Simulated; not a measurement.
# RbAs2Rh2: one candidate structure, part 4 of 4

Aim: relax RbAs2Rh2 from this start, NaSn2As2 type (R-3m, No. 166), and see where it ends.

DFT PBE, scalar-relativistic, plane waves, PAW. Earlier steps stand in the parts before.

## (5) Variant: accuracy high, ecutwfc left out

The input, input.yaml:

```yaml
crystal:
  lattice:
    - [1.82022418, 1.0509069203, 10.5968917705]
    - [-1.82022418, 1.0509069203, 10.5968917705]
    - [0.0, -2.1018138406, 10.5968917705]
  atoms:
    - { symbol: Rb, position: [0.0, 0.0, 0.0] }
    - { symbol: As, position: [0.2095302411, 0.2095302411, 0.2095302411] }
    - { symbol: As, position: [0.7904697589, 0.7904697589, 0.7904697589] }
    - { symbol: Rh, position: [0.4229945937, 0.4229945937, 0.4229945937] }
    - { symbol: Rh, position: [0.5770054063, 0.5770054063, 0.5770054063] }
kpoints:
  mp_grid: { grid: [12, 12, 12] }
hamiltonian:
  xc: pbe
scf:
  occupations: { method: gaussian, width: 0.1 }
output:
  forces: true
  eigenvalues: true
  stress: true
accuracy: high
```

The run is started by

```sh
dft run input.yaml --threads 1 --pin off --max-ram 2560MiB --backend cpu --events-out ev --progress --plain --runs-dir out
```

The log of the run, shortened:

```text
Warning: RAYON_NUM_THREADS=1 ignored (pool sized by the plan → 1); use --threads N
[...]
Pseudopotentials: kind: paw
Pseudopotential: Rb, paw, valence charge 9, recommended cutoff 420 eV (normal), Rb.paw
Pseudopotential: As, paw, valence charge 15, recommended cutoff 420 eV (normal), As.paw
Pseudopotential: Rh, paw, valence charge 17, recommended cutoff 420 eV (normal), Rh.paw
Functional definition: PBE
[...]
Crystal: 5 atoms, lattice volume = 121.624 Å³
[...]
  atom   2  As     0.00000000     0.00000000     0.00016458
  atom   3  As     0.00000000    -0.00000000    -0.00016458
  atom   4  Rh    -0.00000000    -0.00000000    -0.00051992
  atom   5  Rh    -0.00000000     0.00000000     0.00051992
[...]
--- Stress (GPa, compression-positive) ---
        0.000695       0.000000      -0.000000
        0.000000       0.000695      -0.000000
       -0.000000       0.000000      -0.007189
  P = ⅓ Tr σ = -0.0019 GPa (-0.019 kbar)
--- Band table (eV; the first three rows and the last of 189) ---
[...]
```

Run time: 40 s. Hardware: 1 thread of Intel Xeon Platinum 8488C (Sapphire Rapids), shared host; peak memory 1 GiB.

| run | ending | energy change | pressure (GPa) | gap (eV) | force (eV/Å) | cycles | time |
| --- | --- | --- | --- | --- | --- | --- | --- |
| step 4 | converged | 0 | 0.0 | 0.00 | 0.00 | - | 4.9 min |
| variant | converged | 0.0 meV/atom | 0.0 | 0.00 | 0.00 | 10 | 40 s |

The changed input (accuracy level) leaves the energy the same to the digits printed.

## (6) Results

The summary covers parts 1 to 4. Changes of volume or cell count from the first structure of part 1.

Formation energies count from the elements, computed with the same settings in runs not shown here.

| quantity | value |
| --- | --- |
| cell (conventional) | a = 3.640 Å, b = 3.640 Å, c = 31.791 Å, α = 90.00°, β = 90.00°, γ = 120.00° |
| space group | R-3m (No. 166) |
| volume | 24.32 Å³/atom |
| gap on the mesh | none (metal) |
| formation energy from the elements | +0.022 eV/atom |

The space group stayed R-3m, and from the first guess the volume went from 23.61 to 24.32 Å³/atom. The formation energy of +0.02 eV/atom is positive, so the elements lie lower than this structure; another structure of the compound can lie lower.
